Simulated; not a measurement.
**TiRh: a trial structure relaxed**

The task: take a trial cell of TiRh to zero force and stress, then test the end with a random kick.

Program: an electronic-structure code. Level of theory: DFT PBE, scalar-relativistic, plane waves, PAW. These are calculated values, not measurements.

## 1. Starting point

It takes space group P4/mmm (No. 123, tetragonal). The conventional cell has a = 2.977 Å, b = 2.977 Å, c = 3.434 Å, α = 90.00°, β = 90.00°, γ = 90.00°. Ti (site symmetry 4/mmm) has 8 Rh at 2.72 Å and 4 Ti at 2.98 Å in its first shell of neighbours. Rh (site symmetry 4/mmm) is surrounded by 8 Ti at 2.72 Å and 4 Rh at 2.98 Å.

Structure file:

```
Ti Rh
1.0
     2.97658    0.00000    0.00000
     0.00000    2.97658    0.00000
     0.00000    0.00000    3.43418
Ti Rh
1 1
Direct
  0.50000 0.50000 0.50000
  0.00000 0.00000 0.00000
```

The cell is invented: species swapped into a database cell of YbGa (P4/mmm, No. 123), with Ti on the Yb sites and Rh on the Ga sites. Lengths come from tabulated atomic sizes and are only a guess.

## 2. The guess as it stands, on a coarse mesh

input.yaml reads:

```yaml
crystal:
  lattice:
    - [2.9765829, 0.0, 0.0]
    - [0.0, 2.9765829, 0.0]
    - [0.0, 0.0, 3.43418358]
  atoms:
    - { symbol: Ti, position: [0.5, 0.5, 0.5] }
    - { symbol: Rh, position: [0.0, 0.0, 0.0] }
basis:
  ecutwfc: 420
kpoints:
  mp_grid: { grid: [6, 6, 6] }
hamiltonian:
  xc: pbe
scf:
  occupations: { method: gaussian, width: 0.1 }
  lower_state_search: "off"
output:
  forces: true
  stress: true
  eigenvalues: true
```

On the command line:

```
dft run input.yaml --threads 1 --pin off --max-ram 2560MiB --backend cpu --events-out ev --progress --plain --runs-dir out
```

The log of the run, shortened:

```text
Warning: RAYON_NUM_THREADS=1 ignored (pool sized by the plan → 1); use --threads N
[...]
Pseudopotentials: kind: paw
Pseudopotential: Ti, paw, valence charge 12, recommended cutoff 420 eV (normal), Ti.paw
Pseudopotential: Rh, paw, valence charge 17, recommended cutoff 420 eV (normal), Rh.paw
Functional definition: PBE
[...]
Crystal: 2 atoms, lattice volume = 30.427 Å³
Basis set: ecut = 420 eV, 575 PW (Γ), exchange–correlation on 40×40×48 points (8 copies of the dense FFT grid, shifted against one another)
Bands: 19, of which v1, the nominal top of the filled ones, is band 15 counted from 1 (14 counted from 0)
Symmetry: 16 space group operations
Space group: P4/mmm (ITA 123), of the structure as read, at distance tolerance 3.1e-5 Å
[...]
SCF converged after 6 iterations
Free energy (F): -8904.007638 eV
[...]
E sigma→0 (E₀):  -8903.999639 eV
Entropy (-TS):   -0.015997 eV (-7.998 meV/atom)
Fermi energy:    18.063176 eV
[...]
--- Forces (eV/Å), atoms counted from 1 ---
  atom   1  Ti     0.00000000    -0.00000000    -0.00000000
  atom   2  Rh    -0.00000000     0.00000000     0.00000000
[...]
--- Stress (GPa, compression-positive) ---
       -3.127051      -0.000000       0.000000
       -0.000000      -3.127051      -0.000000
        0.000000      -0.000000      -1.836153
  P = ⅓ Tr σ = -2.6968 GPa (-26.968 kbar)
--- Band table (eV; the first three rows and the last of 40) ---
  k-point 0: bands = ["-60.7378", "-39.3550", "-28.6080", "-28.5763", "-28.5763", "-15.5615", "-15.4460", "-15.4460", "10.7522", "13.0099", "13.1648", "15.6944", "15.6944", "16.4763", "18.2751", "19.3172", "20.5657", "20.6708", "20.6708"]
[...]
```

Wall time 3.1 s (1 thread of Intel Xeon at 2.50GHz (Skylake/Cascade Lake), shared host); peak memory 0.33 GiB.

Read-out: pressure -2.7 GPa, largest force 0.00 eV/Å, gap on this mesh none (metal). The relaxation goes to the converged mesh at once.

## 3. Spin check on a coarse mesh

Changes to input.yaml since step 2:

```diff
@@ -6,4 +6,4 @@
   atoms:
-    - { symbol: Ti, position: [0.5, 0.5, 0.5] }
-    - { symbol: Rh, position: [0.0, 0.0, 0.0] }
+    - { symbol: Ti, position: [0.5, 0.5, 0.5], spin: 1.0 }
+    - { symbol: Rh, position: [0.0, 0.0, 0.0], spin: 1.0 }
 basis:
@@ -21 +21,4 @@
   eigenvalues: true
+  populations: true
+magnetization:
+  spin_polarized: true
```

On the command line:

```
dft run input.yaml --threads 1 --pin off --max-ram 2560MiB --backend cpu --events-out ev --progress --plain --runs-dir out
```

The log of the run, shortened:

```text
[...]
SCF converged after 21 iterations
Magnetization: -0.0000 μB (14.5000 up, 14.5000 down)
Absolute magnetization: 0.0000 μB (∫|ρ↑−ρ↓|, with the PAW one-centre terms)
Spin contamination: 0.0000 ħ² per cell (⟨S²⟩ above its minimum at these occupations)
Per-site moments (μB) at R_I (Å): [(-2.3017810458215587e-6, 1.1204844869434192), (-5.390622708530893e-7, 1.1204844869434192)]
Free energy (F): -8904.007638 eV
[...]
--- Stress (GPa, compression-positive) ---
       -3.127172      -0.000000       0.000000
       -0.000000      -3.127172      -0.000000
        0.000000      -0.000000      -1.836074
  P = ⅓ Tr σ = -2.6968 GPa (-26.968 kbar)
--- Band table (eV; the first three rows and the last of 80) ---
[... band rows left out ...]
[...]
--- Löwdin populations: 2 sites ---
  site symbol       q [e]    m [muB]
     0     Ti     11.6406    -0.0000
     1     Rh     17.1204    -0.0000
  spilling = 0.008243 (of n_electrons = 29.000000)
```

Wall time 9.6 s (1 thread of Intel Xeon at 2.50GHz (Skylake/Cascade Lake), shared host); peak memory 0.34 GiB.

Per atom:

```
atom  Löwdin electrons
 Ti1             11.64
 Rh2             17.12
```

The Löwdin counts miss 0.24 of the 29 electrons, which the atomic orbitals do not span, so they are no charges.

The same cell is solved with trial moments on Rh and Ti. The largest site moment that stays is 0.00 μB and the cell's total 0.00 μB. The workflow keeps spin only above 0.25 μB on a site, so the next run goes without spin.

## 4. Full relaxation

input.yaml reads:

```yaml
crystal:
  lattice:
    - [2.9765829, 0.0, 0.0]
    - [0.0, 2.9765829, 0.0]
    - [0.0, 0.0, 3.43418358]
  atoms:
    - { symbol: Ti, position: [0.5, 0.5, 0.5] }
    - { symbol: Rh, position: [0.0, 0.0, 0.0] }
basis:
  ecutwfc: 420
kpoints:
  mp_grid: { grid: [18, 18, 16] }
hamiltonian:
  xc: pbe
scf:
  occupations: { method: gaussian, width: 0.1 }
output:
  forces: true
  stress: true
  eigenvalues: true
relax:
  adjacent_minimum: "off"
  f_tol: 0.01
  max_steps: 80
  cell: { stress_tol: 0.05 }
```

On the command line:

```
dft run input.yaml --threads 1 --pin off --max-ram 2560MiB --backend cpu --events-out ev --progress --plain --runs-dir out
```

The log of the run:

```text
Warning: RAYON_NUM_THREADS=1 ignored (pool sized by the plan → 1); use --threads N
Engine: dft, x86_64-unknown-linux-gnu
Pseudopotentials: kind: paw
Pseudopotential: Ti, paw, valence charge 12, recommended cutoff 420 eV (normal), Ti.paw
Pseudopotential: Rh, paw, valence charge 17, recommended cutoff 420 eV (normal), Rh.paw
Functional definition: PBE
  parameter kappa = 0.804
  parameter beta = 0.06672455060314922
  exchange = pbe_x(kappa = kappa, mu = beta*pi^2/3)
  correlation = pbe_c(beta = beta)
Crystal: 2 atoms, lattice volume = 30.427 Å³
Basis set: ecut = 420 eV, 575 PW (Γ), exchange–correlation on 40×40×48 points (8 copies of the dense FFT grid, shifted against one another)
Bands: 19, of which v1, the nominal top of the filled ones, is band 15 counted from 1 (14 counted from 0)
Symmetry: 16 space group operations
Space group: P4/mmm (ITA 123), of the structure as read, at distance tolerance 3.1e-5 Å
k-points: 495 of 5184
Non-local potential: Ti, projectors of the file, l = 0: 3, l = 1: 2, l = 2: 3, l = 3: 1
Non-local potential: Rh, projectors of the file, l = 0: 3, l = 1: 2, l = 2: 2, l = 3: 1
PAW form: soft (Blöchl's): semilocal exchange-correlation on the pseudo side does not see the compensation charge
PAW one-centre angular grid: Ti, 590 points (default); XC on 64 Gauss nodes
PAW one-centre angular grid: Rh, 590 points (default); XC on 64 Gauss nodes
Initial density: superposition of atomic densities (neutral atoms: chi_scale 0, normalization atom), corrected by the library's trained network
Initial wavefunctions: pseudopotential atomic-orbital guess
Functional: x = pbe(κ = 0.804, μ = 0.2195149727645171), c = pbe(β = 0.06672455060314922)
SCF iter   1: F=—  HF=-8904.037898 eV  |F-HF|=—  |Δ(HF+E_count)|=         —  Δρ=4.11e-3  dr2=1.51e-3  ethr=1.77e-3  ⟨swp⟩=4.2  Hψ=36484  notcnv=0
preconditioner: auto → none  [metal: Δε(μ)=0.010 eV  Ē_g=4.533 eV  σ=0.100 eV  W_gap=0.06  n_scr=6 (ndim 8)  ℏωp=24.3 eV  f_vac=0.000  D(μ)=2.71/eV (n_scr^D=28)  sad-step TF]
SCF iter   2: F=—  HF=-8904.038322 eV  |F-HF|=—  |Δ(HF+E_count)|=   4.25e-4  Δρ=1.85e-3  dr2=5.09e-4  ethr=5.21e-6  ⟨swp⟩=2.1  Hψ=16825  notcnv=0
SCF iter   3: F=—  HF=-8904.038273 eV  |F-HF|=—  |Δ(HF+E_count)|=   4.99e-5  Δρ=3.04e-4  dr2=3.64e-5  ethr=1.76e-6  ⟨swp⟩=1.4  Hψ=11525  notcnv=0
SCF iter   4: F=—  HF=-8904.038294 eV  |F-HF|=—  |Δ(HF+E_count)|=   2.15e-5  Δρ=1.01e-4  dr2=2.89e-6  ethr=1.26e-7  ⟨swp⟩=1.5  Hψ=9924  notcnv=0
iter 5 did not close the SCF: its close was put off for the readings that it lacked (scf_convergence_deferred on its scf_iter line)
SCF iter   5: F=-8904.038293 eV  HF=-8904.038293 eV  |F-HF|=1.14e-8  |Δ(HF+E_count)|=   7.19e-7  Δρ=1.46e-5  dr2=2.92e-8  ethr=9.98e-9  ⟨swp⟩=2.2  Hψ=13763  notcnv=0
SCF iter   6: F=-8904.038293 eV  HF=-8904.038293 eV  |F-HF|=1.07e-9  |Δ(HF+E_count)|=   1.43e-9  Δρ=3.94e-6  dr2=2.23e-9  ethr=1.01e-10  ⟨swp⟩=2.2  Hψ=32749  notcnv=0
SCF 1 converged in 6 iterations: F = -8904.038293 eV  dr2 = 2.23e-9
relax step   1: F+E_penalty+E_count = -8904.03829333 eV  Δ(F+E_penalty+E_count) = +0.000e0 eV  max|allowed force component| = 5.285e-29 eV/Å  Δτ_max = 0.0000 Å  P = -2.778 GPa  Ω = 30.427 Å³  (6 SCF iters, dr2 threshold 1.00e-7 eV, accepted)
Crystal: 2 atoms, lattice volume = 29.548 Å³
Initial density: handed on by an earlier stage of this run
Initial wavefunctions: those handed on with the density
iter 1 solved again at ethr=2.58e-4 eV; its pass at ethr=3.10e-3 eV (dr2=7.47e-2 eV) is discarded
SCF iter   1: F=—  HF=-8904.045699 eV  |F-HF|=—  |Δ(HF+E_count)|=         —  Δρ=1.19e-2  dr2=7.04e-2  ethr=2.58e-4  ⟨swp⟩=1.0  Hψ=48804  notcnv=0
preconditioner: auto → none  [metal: Δε(μ)=0.002 eV  Ē_g=4.635 eV  σ=0.100 eV  W_gap=0.01  n_scr=6 (ndim 8)  ℏωp=24.6 eV  f_vac=0.000  D(μ)=2.57/eV (n_scr^D=28)]
SCF iter   2: F=—  HF=-8904.040127 eV  |F-HF|=—  |Δ(HF+E_count)|=   5.57e-3  Δρ=4.46e-3  dr2=1.04e-2  ethr=2.43e-4  ⟨swp⟩=1.0  Hψ=9405  notcnv=0
SCF iter   3: F=—  HF=-8904.039119 eV  |F-HF|=—  |Δ(HF+E_count)|=   1.01e-3  Δρ=1.25e-3  dr2=7.95e-4  ethr=3.59e-5  ⟨swp⟩=1.4  Hψ=9631  notcnv=0
SCF iter   4: F=—  HF=-8904.039054 eV  |F-HF|=—  |Δ(HF+E_count)|=   6.44e-5  Δρ=2.11e-4  dr2=3.85e-6  ethr=2.74e-6  ⟨swp⟩=1.3  Hψ=9680  notcnv=0
SCF iter   5: F=—  HF=-8904.039064 eV  |F-HF|=—  |Δ(HF+E_count)|=   1.01e-5  Δρ=1.54e-5  dr2=4.33e-8  ethr=1.33e-8  ⟨swp⟩=2.2  Hψ=13406  notcnv=0
SCF iter   6: F=-8904.039064 eV  HF=-8904.039064 eV  |F-HF|=1.50e-9  |Δ(HF+E_count)|=   3.29e-9  Δρ=3.85e-6  dr2=2.71e-9  ethr=1.49e-10  ⟨swp⟩=1.5  Hψ=29653  notcnv=0
the search or the solves at the SCF's close seem to have found levels that the self-consistency loop had missed (the run counts 2). By its estimate they hold under 1e-12 electrons; where the run keeps them, the occupations were computed again with them
SCF 2 converged in 6 iterations: F = -8904.039064 eV  dr2 = 2.71e-9
relax step   2: F+E_penalty+E_count = -8904.03906427 eV  Δ(F+E_penalty+E_count) = -7.709e-4 eV  max|allowed force component| = 4.487e-30 eV/Å  Δτ_max = 0.0000 Å  P = +2.773 GPa  Ω = 29.548 Å³  energy of the carried Pulay correction = +3.510e-4 eV  (6 SCF iters, dr2 threshold 2.00e-7 eV, accepted)
Crystal: 2 atoms, lattice volume = 29.981 Å³
iter 1 solved again at ethr=6.03e-5 eV; its pass at ethr=3.10e-3 eV (dr2=1.75e-2 eV) is discarded
SCF iter   1: F=—  HF=-8904.044187 eV  |F-HF|=—  |Δ(HF+E_count)|=         —  Δρ=5.94e-3  dr2=1.80e-2  ethr=6.03e-5  ⟨swp⟩=1.0  Hψ=48165  notcnv=0
preconditioner: auto → none  [metal: Δε(μ)=0.009 eV  Ē_g=4.638 eV  σ=0.100 eV  W_gap=0.05  n_scr=6 (ndim 8)  ℏωp=24.5 eV  f_vac=0.000  D(μ)=2.66/eV (n_scr^D=28)]
SCF iter   2: F=—  HF=-8904.042740 eV  |F-HF|=—  |Δ(HF+E_count)|=   1.45e-3  Δρ=2.16e-3  dr2=2.50e-3  ethr=6.03e-5  ⟨swp⟩=1.0  Hψ=9405  notcnv=0
SCF iter   3: F=—  HF=-8904.042496 eV  |F-HF|=—  |Δ(HF+E_count)|=   2.44e-4  Δρ=5.77e-4  dr2=1.72e-4  ethr=8.63e-6  ⟨swp⟩=1.4  Hψ=9643  notcnv=0
SCF iter   4: F=—  HF=-8904.042498 eV  |F-HF|=—  |Δ(HF+E_count)|=   2.08e-6  Δρ=1.01e-4  dr2=8.10e-7  ethr=5.92e-7  ⟨swp⟩=1.3  Hψ=9716  notcnv=0
iter 5 did not close the SCF: its close was put off for the readings that it lacked (scf_convergence_deferred on its scf_iter line)
SCF iter   5: F=-8904.042499 eV  HF=-8904.042499 eV  |F-HF|=5.87e-9  |Δ(HF+E_count)|=   4.17e-7  Δρ=7.30e-6  dr2=1.18e-8  ethr=2.79e-9  ⟨swp⟩=2.3  Hψ=14302  notcnv=0
SCF iter   6: F=-8904.042499 eV  HF=-8904.042499 eV  |F-HF|=3.78e-10  |Δ(HF+E_count)|=  7.73e-10  Δρ=1.77e-6  dr2=5.68e-10  ethr=4.06e-11  ⟨swp⟩=1.6  Hψ=28485  notcnv=0
SCF 3 converged in 6 iterations: F = -8904.042499 eV  dr2 = 5.68e-10
relax step   3: F+E_penalty+E_count = -8904.04249868 eV  Δ(F+E_penalty+E_count) = -3.434e-3 eV  max|allowed force component| = 3.550e-30 eV/Å  Δτ_max = 0.0000 Å  P = -0.071 GPa  Ω = 29.981 Å³  energy of the carried Pulay correction = +1.769e-4 eV  (6 SCF iters, dr2 threshold 2.00e-7 eV, accepted)
Crystal: 2 atoms, lattice volume = 29.970 Å³
iter 1 solved again at ethr=4.27e-8 eV; its pass at ethr=3.10e-3 eV (dr2=1.24e-5 eV) is discarded
SCF iter   1: F=—  HF=-8904.042492 eV  |F-HF|=—  |Δ(HF+E_count)|=         —  Δρ=1.55e-4  dr2=1.22e-5  ethr=4.27e-8  ⟨swp⟩=1.0  Hψ=38731  notcnv=0
preconditioner: auto → none  [metal: Δε(μ)=0.002 eV  Ē_g=4.611 eV  σ=0.100 eV  W_gap=0.01  n_scr=6 (ndim 8)  ℏωp=24.5 eV  f_vac=0.000  D(μ)=2.65/eV (n_scr^D=28)]
SCF iter   2: F=—  HF=-8904.042506 eV  |F-HF|=—  |Δ(HF+E_count)|=   1.39e-5  Δρ=5.58e-5  dr2=1.64e-6  ethr=4.19e-8  ⟨swp⟩=1.0  Hψ=9405  notcnv=0
SCF iter   3: F=—  HF=-8904.042506 eV  |F-HF|=—  |Δ(HF+E_count)|=   1.53e-7  Δρ=1.53e-5  dr2=1.22e-7  ethr=5.64e-9  ⟨swp⟩=1.4  Hψ=9631  notcnv=0
iter 4 did not close the SCF: its close was put off for the readings that it lacked (scf_convergence_deferred on its scf_iter line)
SCF iter   4: F=-8904.042506 eV  HF=-8904.042506 eV  |F-HF|=2.55e-11  |Δ(HF+E_count)|=   9.16e-9  Δρ=2.60e-6  dr2=6.08e-10  ethr=4.21e-10  ⟨swp⟩=1.3  Hψ=9666  notcnv=0
iter 5 did not close the SCF: its close was put off for the readings that it lacked (scf_convergence_deferred on its scf_iter line)
SCF iter   5: F=-8904.042506 eV  HF=-8904.042506 eV  |F-HF|=5.46e-12  |Δ(HF+E_count)|=  2.58e-10  Δρ=2.92e-7  dr2=1.24e-11  ethr=2.10e-12  ⟨swp⟩=2.4  Hψ=14523  notcnv=0
SCF iter   6: F=-8904.042506 eV  HF=-8904.042506 eV  |F-HF|=0.00e0  |Δ(HF+E_count)|=  3.64e-12  Δρ=6.58e-8  dr2=7.04e-13  ethr=1.00e-12  ⟨swp⟩=1.0  Hψ=20792  notcnv=0
SCF 4 converged in 6 iterations: F = -8904.042506 eV  dr2 = 7.04e-13
relax step   4: F+E_penalty+E_count = -8904.04250566 eV  Δ(F+E_penalty+E_count) = -6.979e-6 eV  max|allowed force component| = 3.353e-30 eV/Å  Δτ_max = 0.0000 Å  P = -0.002 GPa  Ω = 29.970 Å³  energy of the carried Pulay correction = +1.813e-4 eV  (6 SCF iters, dr2 threshold 1.40e-8 eV, accepted)
Initial wavefunctions: pseudopotential atomic-orbital guess (no wavefunctions were taken with the density)
iter 1 solved again at ethr=2.32e-9 eV; its pass at ethr=3.10e-3 eV (dr2=6.72e-7 eV) is discarded
SCF iter   1: F=—  HF=-8904.042304 eV  |F-HF|=—  |Δ(HF+E_count)|=         —  Δρ=3.50e-5  dr2=6.02e-8  ethr=2.32e-9  ⟨swp⟩=4.0  Hψ=69091  notcnv=0
preconditioner: auto → none  [metal: Δε(μ)=0.002 eV  Ē_g=4.612 eV  σ=0.100 eV  W_gap=0.01  n_scr=6 (ndim 8)  ℏωp=24.5 eV  f_vac=0.000  D(μ)=2.65/eV (n_scr^D=28)]
SCF iter   2: F=—  HF=-8904.042319 eV  |F-HF|=—  |Δ(HF+E_count)|=   1.48e-5  Δρ=1.55e-5  dr2=1.05e-8  ethr=2.08e-10  ⟨swp⟩=2.0  Hψ=16630  notcnv=0
SCF iter   3: F=—  HF=-8904.042319 eV  |F-HF|=—  |Δ(HF+E_count)|=   1.08e-8  Δρ=3.38e-6  dr2=7.01e-10  ethr=3.61e-11  ⟨swp⟩=2.0  Hψ=15856  notcnv=0
SCF iter   4: F=—  HF=-8904.042319 eV  |F-HF|=—  |Δ(HF+E_count)|=  8.19e-10  Δρ=7.05e-7  dr2=2.96e-11  ethr=2.42e-12  ⟨swp⟩=2.0  Hψ=16624  notcnv=0
iter 5 did not close the SCF: its close was put off for the readings that it lacked (scf_convergence_deferred on its scf_iter line)
SCF iter   5: F=-8904.042319 eV  HF=-8904.042319 eV  |F-HF|=1.82e-12  |Δ(HF+E_count)|=  5.64e-11  Δρ=1.51e-7  dr2=3.85e-12  ethr=1.00e-12  ⟨swp⟩=1.0  Hψ=9405  notcnv=0
SCF iter   6: F=-8904.042319 eV  HF=-8904.042319 eV  |F-HF|=0.00e0  |Δ(HF+E_count)|=  1.82e-12  Δρ=3.19e-8  dr2=2.45e-13  ethr=1.00e-12  ⟨swp⟩=3.7  Hψ=35983  notcnv=0
SCF 5 converged in 6 iterations: F = -8904.042319 eV  dr2 = 2.45e-13
relax step   5: F+E_penalty+E_count = -8904.04231871 eV  Δ(F+E_penalty+E_count) = +1.869e-4 eV  max|allowed force component| = 2.120e-30 eV/Å  Δτ_max = 0.0000 Å  P = +0.003 GPa  Ω = 29.970 Å³  stress off target by 2.81e-3 GPa  SCF on the basis re-selected at this cell (its energy is not comparable with the rows above)  (6 SCF iters)
basis re-selected at this cell: Δ(F+E_penalty+E_count) = +1.869e-4 eV, ΔP = +0.004 GPa vs the last step (what re-selecting the basis moved, of the pressure what is left beyond the Pulay correction that the steps carried, after the strain that the cell walked since its last selection, with what the two solves' SCF thresholds leave and, on support functions, any second-order correction that the steps lacked; it is no measure of the basis error at this ecutwfc). This SCF's stress stands 2.81e-3 GPa from its target on what of the cell is left free (relax.cell.stress_tol is 5.00e-2 GPa) and its largest allowed force component is 2.12e-30 eV/Å (relax.f_tol is 1.00e-2 eV/Å): within both
SCF converged after 6 iterations
Free energy (F): -8904.042319 eV
Harris-Foulkes:  -8904.042319 eV  (|F-HF|=0.00e0)
Internal energy: -8904.029086 eV  (E = F + TS)
E sigma→0 (E₀):  -8904.035702 eV
Entropy (-TS):   -0.013233 eV (-6.616 meV/atom)
Fermi energy:    18.364901 eV
--- Per-component energies (eV) ---
  E_band       = -261.250721
  E_kinetic    = 846.238920
  E_local      = -2479.964482  (includes V_loc(G=0)·N_el)
  E_nonlocal   = 361.234199
  E_hartree    = 927.123830
  E_xc         = -320.350460
  E_vxc        = -401.814500  (∫ρ·V_xc dr)
  E_paw        = -4633.940132  (= ΣΔE_a)
  E_vpaw       = -441.193484  (= ΣTr[D̂ρ^β])
  E_aug_tail   = 0.000974  (compensation charges beyond the density's cutoff)
  E_ewald      = -3604.371936
  E_smearing   = -0.013233  (= −TS)
  E_closure    = 0.000000  (closes the sum)
  Σ components = -8904.042319   (vs F -8904.042319, Δ=0.00e0)
--- Forces (eV/Å), atoms counted from 1 ---
  atom   1  Ti    -0.00000000     0.00000000     0.00000000
  atom   2  Rh     0.00000000    -0.00000000     0.00000000
  max |Σ_I F_I| component: 2.76e-30 eV/Å
--- Stress (GPa, compression-positive) ---
        0.002766       0.000000      -0.000000
        0.000000       0.002766      -0.000000
       -0.000000      -0.000000       0.002809
  P = ⅓ Tr σ = 0.0028 GPa (0.028 kbar)
--- Band table (eV; the first three rows and the last of 495) ---
  k-point 0: bands = ["-60.4305", "-39.0336", "-28.3101", "-28.2637", "-28.2637", "-15.2383", "-15.1189", "-15.1189", "11.0178", "13.2361", "13.4018", "15.9853", "15.9853", "16.8006", "18.5836", "19.6593", "20.9256", "21.0392", "21.0392"]
  k-point 1: bands = ["-60.4305", "-39.0336", "-28.3107", "-28.2636", "-28.2636", "-15.2419", "-15.1191", "-15.1191", "11.0807", "13.2723", "13.4264", "15.9923", "15.9923", "16.8123", "18.5347", "19.6423", "20.9063", "20.9576", "20.9576"]
  k-point 2: bands = ["-60.4303", "-39.0334", "-28.3127", "-28.2632", "-28.2632", "-15.2524", "-15.1195", "-15.1195", "11.2663", "13.3774", "13.4985", "16.0132", "16.0132", "16.8462", "18.3941", "19.5859", "20.7356", "20.7356", "20.8509"]
  k-point 494: bands = ["-60.4076", "-38.9629", "-28.3920", "-28.3920", "-28.3064", "-15.3922", "-15.3922", "-15.2651", "14.1063", "14.6092", "14.6092", "16.3192", "16.9127", "16.9127", "17.3343", "18.1161", "20.5718", "21.3020", "27.0285"]
--- Relaxed structure (4 steps of the walk, 4 accepted, 1 SCFs on fresh bases) ---
  F+E_penalty+E_count = -8904.04231871 eV   max|allowed force component| = 2.120e-30 eV/Å   (the final SCF, on the basis selected at the relaxed cell)
  cell:  # Å, volume = 29.9696 Å³
    - [2.9600349718270627, 1.5608370652444212e-33, -9.0666270701698e-34]
    - [2.6626044054169537e-33, 2.9600349718270627, 7.345115601150219e-34]
    - [-1.522726923466959e-33, 8.474306356685685e-34, 3.4204814919356754]
  atoms:
    - { symbol: Ti, position: [0.5, 0.5, 0.5] }
    - { symbol: Rh, position: [-7.898280614474319e-39, 2.750082581452277e-34, 4.38309477301538e-35] }
```

Wall time 2.7 min (1 thread of Intel Xeon at 2.50GHz (Skylake/Cascade Lake), shared host); peak memory 0.57 GiB.

Relaxation path:

```
step  energy from step 1 (eV/cell)  largest force component (eV/Å)  pressure (GPa)  volume (Å³)
   1                        0.0000                          0.0000           -2.78        30.43
   2                       -0.0008                          0.0000            2.77        29.55
   3                       -0.0042                          0.0000           -0.07        29.98
   4                       -0.0042                          0.0000            0.00        29.97
   5                       -0.0040                          0.0000            0.00        29.97
```

Step 1 is the start. Step 5 repeats the geometry before it on a plane-wave basis chosen anew for that cell, so its energy need not be comparable with the rows above.

|  | before | after | change |
| --- | --- | --- | --- |
| a (Å) | 2.977 | 2.960 | -0.6 % |
| b (Å) | 2.977 | 2.960 | -0.6 % |
| c (Å) | 3.434 | 3.420 | -0.4 % |
| volume (Å³/atom) | 15.21 | 14.98 | -1.5 % |
| shortest distance (Å) | 2.716 | 2.703 | -0.5 % |
| space group (0.01 Å) | P4/mmm | P4/mmm | same |

The run keeps the 16 symmetry operations of the start, so it could not have lowered the symmetry.

(Continued in part 2 of 4.)
